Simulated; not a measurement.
**The series with 75 electrons, Re to Mc⁴⁰⁺**

An exercise on one series of results from a longer session: the logs are not shown, and one member is left open.

Method: scalar-relativistic Kohn-Sham, LDA (Slater exchange, Perdew-Wang correlation), spin-polarised, spherical densities, finite nucleus; open shells are filled with parallel spins first. Code: a radial shooting solver on a logarithmic mesh, Libxc functionals.

### What is computed

- electrons: 75
- ions: Re, Hg⁵⁺, At¹⁰⁺, Th¹⁵⁺, Am²⁰⁺, Fm²⁵⁺, Db³⁰⁺, Ds³⁵⁺, Mc⁴⁰⁺
- configuration: [Xe] 4f14 5d5 6s2

Outer shells as boxes (Hund's rule):

[Xe] 4f14 5d5 6s2
```
[Xe] core
4f [↑↓][↑↓][↑↓][↑↓][↑↓][↑↓][↑↓]
5d [↑ ][↑ ][↑ ][↑ ][↑ ]
6s [↑↓]
```

The first run:

The run's settings:

```text
Z 75
configuration [Xe] 4f14 5d5 6s2
relativity scalar-relativistic
functional lda,pw
spin polarised
nucleus finite rms 5.3698 fm
c 137.035999084
```

Steps of the session up to this table: Re; Hg⁵⁺; At¹⁰⁺; Th¹⁵⁺; Am²⁰⁺; Fm²⁵⁺; Db³⁰⁺; Ds³⁵⁺; Mc⁴⁰⁺.

One of the session's tables, all rows but one given; the rest of the session is left out.

| ion | E (hartree) | ε(4f down) (eV) | ε(6s up) (eV) | ε(5d up) (eV) | ε(6s down) (eV) |
| --- | --- | --- | --- | --- | --- |
| Re | -16679.9392 | -41.913 | -6.738 | -6.500 | -5.171 |
| Hg⁵⁺ | -19599.5754 | -174.78 | -63.127 | -81.704 | -61.031 |
| At¹⁰⁺ | -22816.8304 | -364.31 | -148.97 | -195.57 | -146.45 |
| Th¹⁵⁺ | -26346.6135 | -602.19 | -260.71 | -341.77 | -257.76 |
| Am²⁰⁺ | -30209.4386 | -885.66 | -397.88 | -518.46 | -394.48 |
| Fm²⁵⁺ | -34430.9862 | -1213.3 | -560.99 | -724.85 | -557.11 |
| Db³⁰⁺ | ? | ? | ? | ? | ? |
| Ds³⁵⁺ | -44078.7426 | -1998.3 | -969.88 | -1225.4 | -964.92 |
| Mc⁴⁰⁺ | -49596.3017 | -2454.6 | -1219.5 | -1519.4 | -1213.9 |

**Question.** Estimate the row for Db³⁰⁺.

The run gave: E (hartree): -39040.9231; ε(4f down) (eV): -1584.4; ε(6s up) (eV): -751.11; ε(5d up) (eV): -960.56; ε(6s down) (eV): -746.72. In the column «E (hartree)» it lies between Ds³⁵⁺ (-44078.7426) and Fm²⁵⁺ (-34430.9862).

The configuration is held, so it need not be the ground state of every ion.

Time and hardware: 9 timed runs behind this took 0.25 to 0.27 s of wall time each (median 0.26 s), on one thread (processor not recorded).
